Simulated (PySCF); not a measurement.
**C₃H₇NSi₂: core binding energies at several levels of theory**

How much do the core binding energies of C₃H₇NSi₂ (`N#C/C([SiH3])=C/[SiH3]`) depend on the level of theory, and what does each level cost?

Programs: PySCF 2.14.0, with density-fitted response routines of our own. Each step states its level of theory. These are calculated values for one molecule in the gas phase, unless marked as measured. Atoms are numbered from 0 throughout.

## Step 1: Starting geometry

13 atoms, charge 0, multiplicity 1; geometry from: GFN2-xTB. The atoms were then displaced at random by about 0.01 Å, so the start is not that level's minimum.

Bonds of the start (Å): N0–C1 1.12, C1–C2 1.40, C2–Si3 1.88, C2–C4 1.36, C4–Si5 1.87, Si3–H6 1.46, Si3–H7 1.46, Si3–H8 1.50, C4–H9 1.09, Si5–H10 1.48, Si5–H11 1.46, Si5–H12 1.45.

## Step 2: Optimising the geometry at PBE0-D3(BJ)/def2-SVP

Job settings and geometry (Å):

```
{"job": {"xc": "PBE0", "basis": "def2-SVP", "d3": "d3bj", "grid": 1, "shake": 0.01, "kind": "geom"}, "charge": 0, "multiplicity": 1}
N     -2.343520     2.519340     0.062700
C     -1.596660     1.690950     0.033980
C     -0.683650     0.634500     0.006920
Si    -1.397510    -1.091360     0.178320
C      0.639200     0.913200    -0.128380
Si     2.057100    -0.312910    -0.158640
H     -0.662140    -1.832370     1.193390
H     -1.329040    -1.743080    -1.130070
H     -2.827330    -0.926430     0.607240
H      0.916430     1.965860    -0.192560
H      2.422700    -0.646570     1.232600
H      1.657300    -1.527050    -0.863910
H      3.152930     0.339020    -0.851920
```

The run is started by

```sh
$ OMP_NUM_THREADS=1 python probes_run.py task.json out
```

One launch serves the whole session: the jobs run in the order shown.

Output:

```text
step   0  E = -751.44620061  max force = 0.094642
step   1  E = -751.45525658  max force = 0.011526
step   2  E = -751.45542294  max force = 0.003067
step   3  E = -751.45542231  max force = 0.005244
step   4  E = -751.45549057  max force = 0.001319
step   5  E = -751.45549820  max force = 0.000198
optimisation converged
```

Wall time 67 s (1 thread of Intel Xeon Platinum 8259CL at 2.50GHz, shared host); peak memory 0.5 GiB.

Step by step:

```tsv
step	energy from step 0 (eV)	largest force component (eV/Å)
0	0.0000	4.8667
1	-0.2464	0.5927
2	-0.2510	0.1577
3	-0.2509	0.2697
4	-0.2528	0.0678
5	-0.2530	0.0102
```

Distances of close pairs at the start and the end, largest changes first:

```tsv
bond	before (Å)	after (Å)	change (Å)
N0–C1	1.116	1.161	+0.045
Si5–H12	1.451	1.491	+0.040
Si3–H6	1.456	1.492	+0.036
C1–C2	1.397	1.431	+0.034
Si5–H11	1.460	1.493	+0.033
C2–Si3	1.876	1.905	+0.029
Si3–H7	1.463	1.492	+0.029
Si5–H10	1.477	1.494	+0.017
```

The end geometry stands in the next job.

```tsv
at the end point	value
point group (found at 0.08 Å tolerance)	C1
rotational constants (GHz, main isotopes)	3.265, 1.395, 1.001
dipole moment (D)	3.64
```

## Step 3: Core-electron binding energies: SCAN, X2C

Job settings and geometry (Å):

```
{"job": {"kind": "xps"}, "charge": 0, "multiplicity": 1}
N     -2.372733     2.381272     0.061646
C     -1.563897     1.548481     0.070136
C     -0.606464     0.485097     0.080536
Si    -1.323540    -1.278798     0.123237
C      0.716249     0.774267     0.061068
Si     2.124157    -0.474809     0.050984
H     -0.521067    -2.099079     1.077105
H     -1.253449    -1.885145    -1.238337
H     -2.739523    -1.198092     0.575610
H      0.997204     1.837032     0.045963
H      2.544728    -0.783812     1.451002
H      1.686469    -1.733383    -0.622136
H      3.274774     0.121349    -0.687261
```

Level: delta-SCF UKS SCAN, pcX-2 on the ionised atom, pcseg-1 elsewhere, spin-free X2C.

Output:

```text
ground state, core basis on atom 0 (N), 158 functions
  cycle   1  E = -753.22002524  |g| = 4.22e-01
  cycle   2  E = -753.05313497  |g| = 9.44e-01
  cycle   3  E = -753.25105590  |g| = 2.42e-01
  cycle   4  E = -753.26490611  |g| = 5.24e-02
  cycle   5  E = -753.26551652  |g| = 2.84e-02
  cycle   6  E = -753.26573281  |g| = 1.07e-02
  cycle   7  E = -753.26576384  |g| = 3.71e-03
  cycle   8  E = -753.26576670  |g| = 7.29e-04
  cycle   9  E = -753.26576640  |g| = 1.34e-04
  E(ground) = -753.33510426 Eh
hole in N 1s of atom 0
  cycle   1  E = -737.67163134  |g| = 1.84e+00
  cycle   2  E = -733.94009216  |g| = 2.75e+00
  cycle   3  E = -737.78269714  |g| = 8.94e-01
  cycle   4  E = -738.13266149  |g| = 7.31e-01
  cycle   5  E = -738.36318403  |g| = 2.51e-01
  cycle   6  E = -738.39191235  |g| = 7.24e-02
  cycle   7  E = -738.39454913  |g| = 3.15e-02
  cycle   8  E = -738.39507495  |g| = 9.48e-03
  cycle   9  E = -738.39515750  |g| = 7.10e-03
  cycle  10  E = -738.39520517  |g| = 4.40e-03
  cycle  11  E = -738.39523475  |g| = 1.62e-03
  cycle  12  E = -738.39523737  |g| = 6.58e-04
  cycle  13  E = -738.39523949  |g| = 3.54e-04
  E(ion) = -738.46425093 Eh   <S^2> = 0.8132   hole on atom = 1.000   binding energy = 404.657 eV
ground state, core basis on atom 1 (C), 158 functions
  cycle   1  E = -753.25602251  |g| = 5.81e-02
  cycle   2  E = -753.25562657  |g| = 4.47e-02
  cycle   3  E = -753.25508314  |g| = 6.51e-02
  cycle   4  E = -753.25607447  |g| = 9.55e-03
  cycle   5  E = -753.25609848  |g| = 1.66e-03
  cycle   6  E = -753.25609983  |g| = 4.43e-04
  E(ground) = -753.32894103 Eh
hole in C 1s of atom 1
  cycle   1  E = -741.96780595  |g| = 1.51e+00
  cycle   2  E = -735.68188153  |g| = 2.94e+00
  cycle   3  E = -737.51508876  |g| = 1.94e+00
  cycle   4  E = -742.13349462  |g| = 8.98e-01
  cycle   5  E = -742.41145430  |g| = 4.61e-01
  cycle   6  E = -742.50629106  |g| = 1.83e-01
  cycle   7  E = -742.52387939  |g| = 5.92e-02
  cycle   8  E = -742.52545019  |g| = 2.98e-02
  cycle   9  E = -742.52601225  |g| = 1.08e-02
  cycle  10  E = -742.52614363  |g| = 5.03e-03
  cycle  11  E = -742.52623340  |g| = 3.06e-03
  cycle  12  E = -742.52628041  |g| = 1.45e-03
  cycle  13  E = -742.52628798  |g| = 7.21e-04
  cycle  14  E = -742.52628841  |g| = 4.12e-04
  E(ion) = -742.59671460 Eh   <S^2> = 0.8236   hole on atom = 1.000   binding energy = 292.039 eV
ground state, core basis on atom 2 (C), 158 functions
  cycle   1  E = -753.25438804  |g| = 6.19e-02
  cycle   2  E = -753.25328857  |g| = 7.26e-02
  cycle   3  E = -753.25365896  |g| = 6.06e-02
  cycle   4  E = -753.25452774  |g| = 1.29e-02
  cycle   5  E = -753.25456396  |g| = 3.12e-03
  cycle   6  E = -753.25456583  |g| = 4.85e-04
  E(ground) = -753.32532375 Eh
hole in C 1s of atom 2
  cycle   1  E = -741.94669469  |g| = 1.52e+00
  cycle   2  E = -739.73604144  |g| = 2.54e+00
  cycle   3  E = -742.14436059  |g| = 8.78e-01
  cycle   4  E = -742.20915872  |g| = 7.79e-01
  cycle   5  E = -742.52101345  |g| = 1.76e-01
  cycle   6  E = -742.53965397  |g| = 5.64e-02
  cycle   7  E = -742.54117925  |g| = 3.11e-02
  cycle   8  E = -742.54179140  |g| = 9.33e-03
  cycle   9  E = -742.54189131  |g| = 4.69e-03
  cycle  10  E = -742.54195116  |g| = 3.05e-03
  cycle  11  E = -742.54198031  |g| = 1.72e-03
  cycle  12  E = -742.54198840  |g| = 7.17e-04
  cycle  13  E = -742.54199023  |g| = 3.53e-04
  E(ion) = -742.61123281 Eh   <S^2> = 0.8104   hole on atom = 1.000   binding energy = 291.545 eV
ground state, core basis on atom 3 (Si), 169 functions
  cycle   1  E = -753.34479696  |g| = 2.87e-01
  cycle   2  E = -753.34464231  |g| = 4.61e-02
  cycle   3  E = -753.34341365  |g| = 7.60e-02
  cycle   4  E = -753.34490010  |g| = 2.05e-02
  cycle   5  E = -753.34499642  |g| = 4.77e-03
  cycle   6  E = -753.34500145  |g| = 1.55e-03
  cycle   7  E = -753.34500261  |g| = 1.85e-04
  E(ground) = -753.37427628 Eh
hole in Si 1s of atom 3
  cycle   1  E = -684.39745212  |g| = 4.35e+00
  cycle   2  E = -684.35952150  |g| = 2.17e+00
  cycle   3  E = -684.78081311  |g| = 1.07e+00
  cycle   4  E = -685.15455275  |g| = 7.95e-01
  cycle   5  E = -685.41276001  |g| = 2.98e-01
  cycle   6  E = -685.43964006  |g| = 1.82e-01
  cycle   7  E = -685.45756880  |g| = 4.64e-02
  cycle   8  E = -685.45878113  |g| = 1.21e-02
  cycle   9  E = -685.45887322  |g| = 4.28e-03
  cycle  10  E = -685.45888510  |g| = 1.68e-03
  cycle  11  E = -685.45888521  |g| = 3.26e-04
  E(ion) = -685.49560754 Eh   <S^2> = 0.7524   hole on atom = 1.000   binding energy = 1847.073 eV
hole in Si 2p of atom 3
  cycle   1  E = -749.05537874  |g| = 1.23e+00
  cycle   2  E = -748.83579341  |g| = 1.14e+00
  cycle   3  E = -749.23700896  |g| = 5.16e-01
  cycle   4  E = -749.34528262  |g| = 2.82e-01
  cycle   5  E = -749.37528919  |g| = 1.14e-01
  cycle   6  E = -749.37956994  |g| = 7.01e-02
  cycle   7  E = -749.38240570  |g| = 1.13e-02
  cycle   8  E = -749.38248304  |g| = 3.88e-03
  cycle   9  E = -749.38249060  |g| = 1.42e-03
  cycle  10  E = -749.38249308  |g| = 4.99e-04
  E(ion) = -749.42282504 Eh   <S^2> = 0.7525   hole on atom = 1.002   binding energy = 107.524 eV
  2p3/2 = 107.305 eV   2p1/2 = 107.928 eV
ground state, core basis on atom 4 (C), 158 functions
  cycle   1  E = -753.25321550  |g| = 5.98e-02
  cycle   2  E = -753.25296786  |g| = 3.82e-02
  cycle   3  E = -753.25274835  |g| = 4.77e-02
  cycle   4  E = -753.25337002  |g| = 7.26e-03
  cycle   5  E = -753.25338673  |g| = 2.11e-03
  cycle   6  E = -753.25338326  |g| = 8.06e-04
  cycle   7  E = -753.25338458  |g| = 1.32e-04
  E(ground) = -753.32394124 Eh
hole in C 1s of atom 4
  cycle   1  E = -741.96242324  |g| = 1.51e+00
  cycle   2  E = -740.38525260  |g| = 2.23e+00
  cycle   3  E = -742.23354583  |g| = 8.02e-01
  cycle   4  E = -742.29138182  |g| = 7.35e-01
  cycle   5  E = -742.54846560  |g| = 1.99e-01
  cycle   6  E = -742.56692166  |g| = 4.08e-02
  cycle   7  E = -742.56802202  |g| = 1.62e-02
  cycle   8  E = -742.56821650  |g| = 9.90e-03
  cycle   9  E = -742.56830635  |g| = 4.48e-03
  cycle  10  E = -742.56836489  |g| = 3.15e-03
  cycle  11  E = -742.56839054  |g| = 1.38e-03
  cycle  12  E = -742.56839718  |g| = 6.43e-04
  cycle  13  E = -742.56839762  |g| = 2.93e-04
  E(ion) = -742.63771897 Eh   <S^2> = 0.8283   hole on atom = 1.000   binding energy = 290.787 eV
ground state, core basis on atom 5 (Si), 169 functions
  cycle   1  E = -753.34501831  |g| = 2.87e-01
  cycle   2  E = -753.34457330  |g| = 5.55e-02
  cycle   3  E = -753.34159342  |g| = 1.11e-01
  cycle   4  E = -753.34516516  |g| = 2.03e-02
  cycle   5  E = -753.34522344  |g| = 1.24e-02
  cycle   6  E = -753.34525819  |g| = 7.71e-04
  cycle   7  E = -753.34525781  |g| = 1.45e-04
  E(ground) = -753.37421423 Eh
hole in Si 1s of atom 5
  cycle   1  E = -684.39826555  |g| = 4.35e+00
  cycle   2  E = -683.75474200  |g| = 2.43e+00
  cycle   3  E = -681.19977415  |g| = 2.51e+00
  cycle   4  E = -685.34803850  |g| = 4.55e-01
  cycle   5  E = -685.29653949  |g| = 5.21e-01
  cycle   6  E = -685.44924006  |g| = 1.59e-01
  cycle   7  E = -685.45815621  |g| = 8.22e-02
  cycle   8  E = -685.46084329  |g| = 3.03e-02
  cycle   9  E = -685.46129986  |g| = 8.77e-03
  cycle  10  E = -685.46134214  |g| = 3.11e-03
  cycle  11  E = -685.46134620  |g| = 4.07e-04
  E(ion) = -685.49800442 Eh   <S^2> = 0.7524   hole on atom = 1.000   binding energy = 1847.006 eV
hole in Si 2p of atom 5
  cycle   1  E = -749.05686982  |g| = 1.23e+00
  cycle   2  E = -748.64768806  |g| = 1.26e+00
  cycle   3  E = -749.13528058  |g| = 6.27e-01
  cycle   4  E = -749.32962833  |g| = 3.33e-01
  cycle   5  E = -749.37167830  |g| = 1.60e-01
  cycle   6  E = -749.38089636  |g| = 9.26e-02
  cycle   7  E = -749.38520475  |g| = 1.46e-02
  cycle   8  E = -749.38532627  |g| = 4.45e-03
  cycle   9  E = -749.38533801  |g| = 1.72e-03
  cycle  10  E = -749.38533842  |g| = 5.23e-04
  cycle  11  E = -749.38533915  |g| = 2.27e-04
  E(ion) = -749.42577503 Eh   <S^2> = 0.7520   hole on atom = 1.002   binding energy = 107.443 eV
  2p3/2 = 107.230 eV   2p1/2 = 107.853 eV
```

It took 1.8 min on 1 thread of Intel Xeon Platinum 8259CL at 2.50GHz, shared host; peak memory 0.62 GiB.

The holes in one table. −ε is the ground-state orbital energy:

```tsv
hole	stands for	environment	ΔSCF (eV; 2p as the shell's mean)	−ε (eV)	⟨S²⟩
N1s on N0	N0	nitrile nitrogen	404.66	386.1	0.813
C1s on C1	C1	nitrile carbon	292.04	274.8	0.824
C1s on C2	C2	fully substituted alkene carbon	291.55	275.4	0.810
Si1s on Si3	Si3	silicon bonded to C, 3 H	1847.07	1794.0	0.752
Si2p on Si3	Si3	silicon bonded to C, 3 H	107.51	96.8	0.753
C1s on C4	C4	alkene CH	290.79	274.9	0.828
Si1s on Si5	Si5	silicon bonded to C, 3 H	1847.01	1793.9	0.752
Si2p on Si5	Si5	silicon bonded to C, 3 H	107.44	96.8	0.752
```

With the spin-orbit splitting: Si3 2p3/2 107.30, 2p1/2 107.93 eV; Si5 2p3/2 107.23, 2p1/2 107.85 eV. The table gives each 2p level as the mean over the whole 2p shell (two parts 2p3/2, one part 2p1/2), which differs a little from the single hole in the log.

## Step 4: Core-electron binding energies: B3LYP, X2C

Same as in step 3 but for these lines:

```diff
@@ -1,2 +1,2 @@
-{"job": {"kind": "xps"}, "charge": 0, "multiplicity": 1}
+{"job": {"kind": "xps", "xc": "B3LYP"}, "charge": 0, "multiplicity": 1}
 N     -2.372733     2.381272     0.061646
```

Method: delta-SCF UKS B3LYP, pcX-2 on the ionised atom, pcseg-1 elsewhere, spin-free X2C.

Output:

```text
ground state, core basis on atom 0 (N), 158 functions
  cycle   1  E = -753.36303879  |g| = 4.46e-01
  cycle   2  E = -753.16953733  |g| = 1.03e+00
  cycle   3  E = -753.40939885  |g| = 1.18e-01
  cycle   4  E = -753.41264824  |g| = 4.35e-02
  cycle   5  E = -753.41314214  |g| = 1.37e-02
  cycle   6  E = -753.41319319  |g| = 4.68e-03
  cycle   7  E = -753.41319842  |g| = 1.42e-03
  cycle   8  E = -753.41319872  |g| = 1.64e-04
  E(ground) = -753.41285241 Eh
hole in N 1s of atom 0
  cycle   1  E = -737.82660978  |g| = 1.85e+00
  cycle   2  E = -735.66635245  |g| = 2.59e+00
  cycle   3  E = -738.29994973  |g| = 5.93e-01
  cycle   4  E = -738.36825232  |g| = 5.43e-01
  cycle   5  E = -738.53063852  |g| = 1.33e-01
  cycle   6  E = -738.53804557  |g| = 3.75e-02
  cycle   7  E = -738.53868134  |g| = 1.71e-02
  cycle   8  E = -738.53885055  |g| = 3.33e-03
  cycle   9  E = -738.53886572  |g| = 1.73e-03
  cycle  10  E = -738.53887457  |g| = 1.08e-03
  cycle  11  E = -738.53887442  |g| = 4.72e-04
  E(ion) = -738.53857340 Eh   <S^2> = 0.7764   hole on atom = 1.000   binding energy = 404.750 eV
ground state, core basis on atom 1 (C), 158 functions
  cycle   1  E = -753.40566921  |g| = 5.46e-02
  cycle   2  E = -753.40409308  |g| = 9.27e-02
  cycle   3  E = -753.40579694  |g| = 2.60e-02
  cycle   4  E = -753.40594013  |g| = 5.39e-03
  cycle   5  E = -753.40595000  |g| = 1.19e-03
  cycle   6  E = -753.40595008  |g| = 1.88e-04
  E(ground) = -753.40567158 Eh
hole in C 1s of atom 1
  cycle   1  E = -742.11885149  |g| = 1.51e+00
  cycle   2  E = -736.78685387  |g| = 2.95e+00
  cycle   3  E = -741.97473788  |g| = 9.75e-01
  cycle   4  E = -742.31126069  |g| = 8.98e-01
  cycle   5  E = -742.64802929  |g| = 1.74e-01
  cycle   6  E = -742.65557096  |g| = 1.38e-01
  cycle   7  E = -742.66518597  |g| = 3.04e-02
  cycle   8  E = -742.66565783  |g| = 1.35e-02
  cycle   9  E = -742.66578277  |g| = 4.33e-03
  cycle  10  E = -742.66582117  |g| = 2.56e-03
  cycle  11  E = -742.66585268  |g| = 1.39e-03
  cycle  12  E = -742.66585722  |g| = 4.70e-04
  E(ion) = -742.66555813 Eh   <S^2> = 0.7804   hole on atom = 1.000   binding energy = 292.253 eV
ground state, core basis on atom 2 (C), 158 functions
  cycle   1  E = -753.40268761  |g| = 4.41e-02
  cycle   2  E = -753.40255121  |g| = 2.96e-02
  cycle   3  E = -753.40262145  |g| = 2.46e-02
  cycle   4  E = -753.40276234  |g| = 7.89e-03
  cycle   5  E = -753.40277600  |g| = 1.35e-03
  cycle   6  E = -753.40277754  |g| = 1.62e-04
  E(ground) = -753.40236638 Eh
hole in C 1s of atom 2
  cycle   1  E = -742.10203235  |g| = 1.53e+00
  cycle   2  E = -740.68164897  |g| = 2.24e+00
  cycle   3  E = -742.47171887  |g| = 6.80e-01
  cycle   4  E = -742.51459411  |g| = 6.07e-01
  cycle   5  E = -742.68319119  |g| = 9.56e-02
  cycle   6  E = -742.68750390  |g| = 2.23e-02
  cycle   7  E = -742.68775508  |g| = 1.05e-02
  cycle   8  E = -742.68783188  |g| = 2.59e-03
  cycle   9  E = -742.68784928  |g| = 1.51e-03
  cycle  10  E = -742.68786138  |g| = 7.14e-04
  cycle  11  E = -742.68786285  |g| = 2.57e-04
  E(ion) = -742.68751713 Eh   <S^2> = 0.7746   hole on atom = 1.000   binding energy = 291.566 eV
ground state, core basis on atom 3 (Si), 169 functions
  cycle   1  E = -753.46642057  |g| = 1.64e-01
  cycle   2  E = -753.46645850  |g| = 4.07e-02
  cycle   3  E = -753.46638250  |g| = 3.60e-02
  cycle   4  E = -753.46659715  |g| = 1.85e-02
  cycle   5  E = -753.46667209  |g| = 3.82e-03
  cycle   6  E = -753.46667576  |g| = 9.29e-04
  cycle   7  E = -753.46667661  |g| = 1.68e-04
  E(ground) = -753.46645760 Eh
hole in Si 1s of atom 3
  cycle   1  E = -684.55632407  |g| = 4.39e+00
  cycle   2  E = -684.85412797  |g| = 2.01e+00
  cycle   3  E = -685.35046167  |g| = 7.37e-01
  cycle   4  E = -685.48358149  |g| = 5.71e-01
  cycle   5  E = -685.62072956  |g| = 1.81e-01
  cycle   6  E = -685.63387540  |g| = 7.65e-02
  cycle   7  E = -685.63686898  |g| = 1.55e-02
  cycle   8  E = -685.63699307  |g| = 4.48e-03
  cycle   9  E = -685.63700514  |g| = 8.67e-04
  cycle  10  E = -685.63700578  |g| = 2.50e-04
  E(ion) = -685.63679475 Eh   <S^2> = 0.7519   hole on atom = 1.000   binding energy = 1845.739 eV
hole in Si 2p of atom 3
  cycle   1  E = -749.18432693  |g| = 1.22e+00
  cycle   2  E = -749.15929834  |g| = 1.00e+00
  cycle   3  E = -749.45873788  |g| = 3.35e-01
  cycle   4  E = -749.49846012  |g| = 1.96e-01
  cycle   5  E = -749.51339772  |g| = 6.53e-02
  cycle   6  E = -749.51514317  |g| = 3.08e-02
  cycle   7  E = -749.51564649  |g| = 3.92e-03
  cycle   8  E = -749.51565632  |g| = 9.96e-04
  cycle   9  E = -749.51565634  |g| = 4.86e-04
  E(ion) = -749.51547868 Eh   <S^2> = 0.7525   hole on atom = 1.002   binding energy = 107.512 eV
  2p3/2 = 107.291 eV   2p1/2 = 107.909 eV
ground state, core basis on atom 4 (C), 158 functions
  cycle   1  E = -753.40181389  |g| = 4.50e-02
  cycle   2  E = -753.40162419  |g| = 3.42e-02
  cycle   3  E = -753.40168707  |g| = 3.15e-02
  cycle   4  E = -753.40192959  |g| = 8.49e-03
  cycle   5  E = -753.40194462  |g| = 2.48e-03
  cycle   6  E = -753.40194577  |g| = 3.92e-04
  E(ground) = -753.40148204 Eh
hole in C 1s of atom 4
  cycle   1  E = -742.11720443  |g| = 1.52e+00
  cycle   2  E = -740.89237626  |g| = 2.11e+00
  cycle   3  E = -742.52478268  |g| = 6.17e-01
  cycle   4  E = -742.53555935  |g| = 6.06e-01
  cycle   5  E = -742.70452364  |g| = 1.35e-01
  cycle   6  E = -742.71280398  |g| = 2.29e-02
  cycle   7  E = -742.71314961  |g| = 8.68e-03
  cycle   8  E = -742.71320617  |g| = 4.10e-03
  cycle   9  E = -742.71322897  |g| = 1.87e-03
  cycle  10  E = -742.71324704  |g| = 9.81e-04
  cycle  11  E = -742.71324831  |g| = 2.90e-04
  E(ion) = -742.71284221 Eh   <S^2> = 0.7812   hole on atom = 1.000   binding energy = 290.853 eV
ground state, core basis on atom 5 (Si), 169 functions
  cycle   1  E = -753.46671139  |g| = 1.64e-01
  cycle   2  E = -753.46679215  |g| = 3.63e-02
  cycle   3  E = -753.46680544  |g| = 2.46e-02
  cycle   4  E = -753.46688659  |g| = 1.20e-02
  cycle   5  E = -753.46692742  |g| = 1.98e-03
  cycle   6  E = -753.46692840  |g| = 6.48e-04
  cycle   7  E = -753.46692812  |g| = 1.82e-04
  E(ground) = -753.46656795 Eh
hole in Si 1s of atom 5
  cycle   1  E = -684.55910937  |g| = 4.39e+00
  cycle   2  E = -684.81319342  |g| = 2.02e+00
  cycle   3  E = -685.32054051  |g| = 7.37e-01
  cycle   4  E = -685.48578532  |g| = 5.30e-01
  cycle   5  E = -685.61921079  |g| = 2.04e-01
  cycle   6  E = -685.63533032  |g| = 9.58e-02
  cycle   7  E = -685.63954149  |g| = 2.22e-02
  cycle   8  E = -685.63977335  |g| = 5.96e-03
  cycle   9  E = -685.63979336  |g| = 1.08e-03
  cycle  10  E = -685.63979477  |g| = 3.74e-04
  E(ion) = -685.63944170 Eh   <S^2> = 0.7518   hole on atom = 1.000   binding energy = 1845.670 eV
hole in Si 2p of atom 5
  cycle   1  E = -749.18718451  |g| = 1.22e+00
  cycle   2  E = -749.13314586  |g| = 1.01e+00
  cycle   3  E = -749.45165617  |g| = 3.37e-01
  cycle   4  E = -749.50095482  |g| = 1.91e-01
  cycle   5  E = -749.51590907  |g| = 7.58e-02
  cycle   6  E = -749.51814488  |g| = 3.72e-02
  cycle   7  E = -749.51879874  |g| = 5.21e-03
  cycle   8  E = -749.51881568  |g| = 1.25e-03
  cycle   9  E = -749.51881612  |g| = 5.86e-04
  cycle  10  E = -749.51881722  |g| = 1.49e-04
  E(ion) = -749.51845275 Eh   <S^2> = 0.7523   hole on atom = 1.002   binding energy = 107.434 eV
  2p3/2 = 107.223 eV   2p1/2 = 107.841 eV
```

It took 2.1 min on 1 thread of Intel Xeon Platinum 8259CL at 2.50GHz, shared host; peak memory 0.72 GiB.

The holes in one table. −ε is the ground-state orbital energy:

```tsv
hole	stands for	environment	ΔSCF (eV; 2p as the shell's mean)	−ε (eV)	⟨S²⟩
N1s on N0	N0	nitrile nitrogen	404.75	390.0	0.776
C1s on C1	C1	nitrile carbon	292.25	278.2	0.780
C1s on C2	C2	fully substituted alkene carbon	291.57	278.6	0.775
Si1s on Si3	Si3	silicon bonded to C, 3 H	1845.74	1803.5	0.752
Si2p on Si3	Si3	silicon bonded to C, 3 H	107.50	99.4	0.752
C1s on C4	C4	alkene CH	290.85	278.2	0.781
Si1s on Si5	Si5	silicon bonded to C, 3 H	1845.67	1803.4	0.752
Si2p on Si5	Si5	silicon bonded to C, 3 H	107.43	99.4	0.752
```

With the spin-orbit splitting: Si3 2p3/2 107.29, 2p1/2 107.91 eV; Si5 2p3/2 107.22, 2p1/2 107.84 eV. The table gives each 2p level as the mean over the whole 2p shell (two parts 2p3/2, one part 2p1/2), which differs a little from the single hole in the log.

[end of part 1 of 4]
